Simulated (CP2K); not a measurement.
# BLYP-D3(BJ)/DZVP-MOLOPT-SR-GTH (core potential) run of TiH4O4 (SMILES O[Ti](O)(O)O)

Aim: the vertical ionisation energy of TiH4O4 at BLYP-D3(BJ)/DZVP-MOLOPT-SR-GTH (core potential), from 2 runs. 

The results are computed with CP2K 2026.2.

1 further run of the same task is left out (set aside as unsound or not needed).

## Step 1: The structure to begin with

TiH4O4 has 9 atoms, charge 0, and is taken as a singlet. SMILES: `O[Ti](O)(O)O`. The shape is that of a PBE0-D4/def2-TZVP optimisation. This is one conformer, not always the lowest.

Bond lengths: O1–Ti2 1.801 Å, Ti2–O3 1.801 Å, Ti2–O4 1.801 Å, Ti2–O5 1.801 Å, O1–H6 0.958 Å, O3–H7 0.958 Å, O4–H8 0.958 Å, O5–H9 0.958 Å. Angles: O1–Ti2–O3 108.5°, O1–Ti2–O4 109.9°, O1–Ti2–O5 110.0°, O3–Ti2–O4 110.0°, O3–Ti2–O5 109.9°, O4–Ti2–O5 108.5°, Ti2–O1–H6 129.5°, Ti2–O3–H7 129.5°, Ti2–O4–H8 129.5°, Ti2–O5–H9 129.6°.

## Step 2: The energy at BLYP-D3(BJ)/DZVP-MOLOPT-SR-GTH (core potential)

molecule.xyz reads:

```xyz
9

O     -0.125250     1.268390    -1.272730
Ti     0.000070     0.000090    -0.000050
O      1.651710    -0.715310    -0.066120
O     -1.235630    -1.279200    -0.283830
O     -0.290490     0.726280     1.622320
H     -0.813470     1.413950    -1.922910
H      2.270980    -0.885970     0.644480
H     -1.123140    -2.176250    -0.600550
H     -0.334770     1.648010     1.879390
```

qs.inp reads:

```
&GLOBAL
    PROJECT qs
    RUN_TYPE ENERGY
    PRINT_LEVEL MEDIUM
&END GLOBAL
&FORCE_EVAL
    METHOD QUICKSTEP
    &DFT
        BASIS_SET_FILE_NAME BASIS_MOLOPT
        POTENTIAL_FILE_NAME GTH_POTENTIALS
        &QS
            METHOD GPW
            EPS_DEFAULT 1.0E-10
        &END QS
        &MGRID
            CUTOFF 400
            REL_CUTOFF 50
            NGRIDS 4
        &END MGRID
        &POISSON
            PERIODIC NONE
            POISSON_SOLVER MULTIPOLE
        &END POISSON
        &SCF
            SCF_GUESS ATOMIC
            EPS_SCF 1.0E-06
            MAX_SCF 50
            &OT
                MINIMIZER DIIS
                PRECONDITIONER FULL_ALL
            &END OT
            &OUTER_SCF
                EPS_SCF 1.0E-06
                MAX_SCF 10
            &END OUTER_SCF
        &END SCF
        &XC
            &XC_FUNCTIONAL BLYP
            &END XC_FUNCTIONAL
            &VDW_POTENTIAL
                POTENTIAL_TYPE PAIR_POTENTIAL
                &PAIR_POTENTIAL
                    TYPE DFTD3(BJ)
                    PARAMETER_FILE_NAME dftd3.dat
                    REFERENCE_FUNCTIONAL BLYP
                    R_CUTOFF 15
                &END PAIR_POTENTIAL
            &END VDW_POTENTIAL
        &END XC
        &PRINT
            &MOMENTS
                PERIODIC F
                REFERENCE COM
                MAX_MOMENT 1
            &END MOMENTS
            &MO_CUBES
                NLUMO 5
                NHOMO -1
                WRITE_CUBE F
            &END MO_CUBES
            &HIRSHFELD OFF
            &END HIRSHFELD
        &END PRINT
    &END DFT
    &SUBSYS
        &CELL
            ABC 10.5 10.8 10.8
            PERIODIC NONE
        &END CELL
        &TOPOLOGY
            COORD_FILE_NAME molecule.xyz
            COORD_FILE_FORMAT XYZ
            &CENTER_COORDINATES
            &END CENTER_COORDINATES
        &END TOPOLOGY
        &KIND O
            BASIS_SET DZVP-MOLOPT-SR-GTH-q6
            POTENTIAL GTH-BLYP-q6
        &END KIND
        &KIND Ti
            BASIS_SET DZVP-MOLOPT-SR-GTH-q12
            POTENTIAL GTH-BLYP-q12
        &END KIND
        &KIND H
            BASIS_SET DZVP-MOLOPT-SR-GTH-q1
            POTENTIAL GTH-BLYP-q1
        &END KIND
    &END SUBSYS
&END FORCE_EVAL
```

Launch:

```bash
$ OMP_NUM_THREADS=1 cp2k.psmp -i qs.inp > qs.out 2>&1
```

The log of the run:

```text
CP2K| version string:                                       CP2K version 2026.2
[...]
 GLOBAL| Method name                                                        CP2K
[...]
 GLOBAL| Run type                                                         ENERGY
[...]
 DFT| Spin restricted Kohn-Sham (RKS) calculation                            RKS
 DFT| Multiplicity                                                             1
[...]
 DFT| Charge                                                                   0
[...]
 FUNCTIONAL| BECKE88:
 FUNCTIONAL| LYP:
[...]
 QS| Method:                                                                 GPW
[...]
 QS| Density cutoff [a.u.]:                                                200.0
[...]
 QS| Relative density cutoff [a.u.]:                                        25.0
[...]
                             - Atoms:                                          9
[...]
                             - Spherical basis functions:                     98
[...]
 Number of electrons:                                                         40
[...]
     1 OT DIIS     0.15E+00    2.5     0.20202597      -120.7145884248 -1.21E+02
[...]
     4 OT DIIS     0.15E+00    2.8     0.00000037      -124.8109709600 -1.04E-10
  *** SCF run converged in     4 steps ***
[...]
  Overlap energy of the core charge distribution:               0.00000012125659
  Self energy of the core charge distribution:               -279.41964800966787
  Core Hamiltonian energy:                                     76.86618320891218
  Hartree energy:                                             100.50843865708079
  Exchange-correlation energy:                                -22.75343273840639
  Dispersion energy:                                           -0.01251219918727
  Total energy:                                              -124.81097096001201
[...]
                     Mulliken Population Analysis
 #  Atom  Element  Kind  Atomic population                           Net charge
       1     O        1          6.452689                             -0.452689
       2     Ti       2         10.728175                              1.271825
       3     O        1          6.452767                             -0.452767
       4     O        1          6.452484                             -0.452484
       5     O        1          6.453578                             -0.453578
       6     H        3          0.865405                              0.134595
       7     H        3          0.864660                              0.135340
       8     H        3          0.865379                              0.134621
       9     H        3          0.864862                              0.135138
 # Total charge                             40.000000                 -0.000000
[...]
  Dipole moment [Debye]
    X=  0.8160889E-02 Y= -0.4708192E-02 Z= -0.2273096E-02  Total=      0.0096920
[...]
 HOMO - LUMO gap [eV] :    5.124949
 ENERGY| Total FORCE_EVAL ( QS ) energy [hartree]           -124.810970960012014
[...]
```

Run time: 2.7 min. Hardware: 1 thread of Intel Xeon at 2.70GHz, shared host; peak memory 1 GiB.

## Step 3: The doublet cation, same level

job.inp reads:

```
&FORCE_EVAL
  METHOD Quickstep
  &DFT
    BASIS_SET_FILE_NAME BASIS_MOLOPT
    POTENTIAL_FILE_NAME GTH_POTENTIALS
    CHARGE 1
    MULTIPLICITY 2
    UKS T
    &QS
      METHOD GPW
      EPS_DEFAULT 1.0E-10
    &END QS
    &MGRID
      CUTOFF 400
      REL_CUTOFF 50
      NGRIDS 4
    &END MGRID
    &POISSON
      PERIODIC NONE
      POISSON_SOLVER MULTIPOLE
    &END POISSON
    &SCF
      SCF_GUESS ATOMIC
      EPS_SCF 1.0E-06
      MAX_SCF 40
      &OT
        MINIMIZER CG
        PRECONDITIONER FULL_ALL
      &END OT
      &OUTER_SCF
        EPS_SCF 1.0E-06
        MAX_SCF 8
      &END OUTER_SCF
    &END SCF
    &XC
      &XC_FUNCTIONAL BLYP
      &END XC_FUNCTIONAL
      &VDW_POTENTIAL
        POTENTIAL_TYPE PAIR_POTENTIAL
        &PAIR_POTENTIAL
          TYPE DFTD3(BJ)
          PARAMETER_FILE_NAME dftd3.dat
          REFERENCE_FUNCTIONAL BLYP
          R_CUTOFF 15
        &END PAIR_POTENTIAL
      &END VDW_POTENTIAL
    &END XC
    &PRINT
      &MOMENTS
        PERIODIC F
        REFERENCE COM
        MAX_MOMENT 1
      &END MOMENTS
      &MO_CUBES
        NLUMO 1
        NHOMO -1
        WRITE_CUBE F
      &END MO_CUBES
      &HIRSHFELD OFF
      &END HIRSHFELD
    &END PRINT
  &END DFT
  &SUBSYS
    &CELL
      ABC 10.5 10.8 10.8
      PERIODIC NONE
    &END CELL
    &COORD
      O      4.607075     6.932510     4.149030
      Ti     4.732395     5.664210     5.421710
      O      6.384035     4.948810     5.355640
      O      3.496695     4.384920     5.137930
      O      4.441835     6.390400     7.044080
      H      3.918855     7.078070     3.498850
      H      7.003305     4.778150     6.066240
      H      3.609185     3.487870     4.821210
      H      4.397555     7.312130     7.301150
    &END COORD
    &KIND O
      BASIS_SET DZVP-MOLOPT-SR-GTH-q6
      POTENTIAL GTH-BLYP-q6
    &END KIND
    &KIND Ti
      BASIS_SET DZVP-MOLOPT-SR-GTH-q12
      POTENTIAL GTH-BLYP-q12
    &END KIND
    &KIND H
      BASIS_SET DZVP-MOLOPT-SR-GTH-q1
      POTENTIAL GTH-BLYP-q1
    &END KIND
  &END SUBSYS
&END FORCE_EVAL

&GLOBAL
  PROJECT job
  RUN_TYPE ENERGY
  PRINT_LEVEL MEDIUM
&END GLOBAL
```

Launch:

```bash
$ OMP_NUM_THREADS=1 cp2k.psmp job.inp > job.out
```

The log of the run:

```text
CP2K| version string:                                       CP2K version 2026.2
[...]
 GLOBAL| Method name                                                        CP2K
[...]
 GLOBAL| Run type                                                         ENERGY
[...]
 DFT| Spin unrestricted (spin-polarized) Kohn-Sham calculation               UKS
 DFT| Multiplicity                                                             2
[...]
 DFT| Charge                                                                   1
[...]
 FUNCTIONAL| BECKE88:
 FUNCTIONAL| LYP:
[...]
 QS| Method:                                                                 GPW
[...]
 QS| Density cutoff [a.u.]:                                                200.0
[...]
 QS| Relative density cutoff [a.u.]:                                        25.0
[...]
                             - Atoms:                                          9
[...]
                             - Spherical basis functions:                     98
[...]
 Number of electrons:                                                         20
[...]
     1 OT CG       0.15E+00    4.9     0.10895597      -120.1160015432 -1.20E+02
[...]
    32 OT CG       0.22E+00    5.0     0.00000064      -124.4350190699 -4.69E-10
  *** SCF run converged in    32 steps ***
[...]
  Overlap energy of the core charge distribution:               0.00000012125659
  Self energy of the core charge distribution:               -279.41964800966787
  Core Hamiltonian energy:                                     76.54401834595595
  Hartree energy:                                             100.84317304460896
  Exchange-correlation energy:                                -22.39005037289925
  Dispersion energy:                                           -0.01251219918727
  Total energy:                                              -124.43501906993292
[...]
                     Mulliken Population Analysis
 #  Atom  Element  Kind  Atomic population (alpha,beta) Net charge  Spin moment
       1     O        1         3.294742     3.013113    -0.307855     0.281629
       2     Ti       2         5.211642     5.347131     1.441227    -0.135488
       3     O        1         3.295000     3.013000    -0.308000     0.281999
       4     O        1         3.298153     3.005740    -0.303893     0.292414
       5     O        1         3.299064     3.005493    -0.304557     0.293571
       6     H        3         0.400881     0.403853     0.195266    -0.002972
       7     H        3         0.400560     0.403603     0.195836    -0.003043
       8     H        3         0.400128     0.404130     0.195741    -0.004002
       9     H        3         0.399828     0.403937     0.196235    -0.004109
 # Total charge and spin       20.000000    19.000000     1.000000     1.000000
[...]
  Dipole moment [Debye]
    X=  0.6687470E-01 Y=  0.1521967E-01 Z= -0.5030025E-01  Total=      0.0850528
[...]
 HOMO - LUMO gap [eV] :    0.021280
 ENERGY| Total FORCE_EVAL ( QS ) energy [hartree]           -124.435019069932920
[...]
```

Run time: 9.8 min. Hardware: 1 thread of Intel Xeon at 2.70GHz, shared host; peak memory 1.3 GiB.

## Step 4: Outcome

At BLYP-D3(BJ)/DZVP-MOLOPT-SR-GTH (core potential):

```
                                          quantity          value
                      singlet TiH4O4: total energy  -124.81097 Eh
                     singlet TiH4O4: dipole moment         0.01 D
                       singlet TiH4O4: HOMO energy       -7.18 eV
                       singlet TiH4O4: LUMO energy       -2.05 eV
                     singlet TiH4O4: HOMO–LUMO gap        5.12 eV
                 singlet TiH4O4: dispersion energy  -32.85 kJ/mol
                      doublet cation: total energy  -124.43502 Eh
doublet cation: HOMO energy (highest over α and β)      -13.31 eV
 doublet cation: LUMO energy (lowest over α and β)      -13.29 eV
                 doublet cation: dispersion energy  -32.85 kJ/mol
                              doublet cation: ⟨S²⟩          0.761
vertical ionisation energy (to the doublet cation)      10.230 eV
```

In words: The vertical ionisation energy comes to 10.23 eV (236 kcal/mol). −ε(HOMO) before ionisation, 7.18 eV, is 3.05 eV below this ionisation energy.
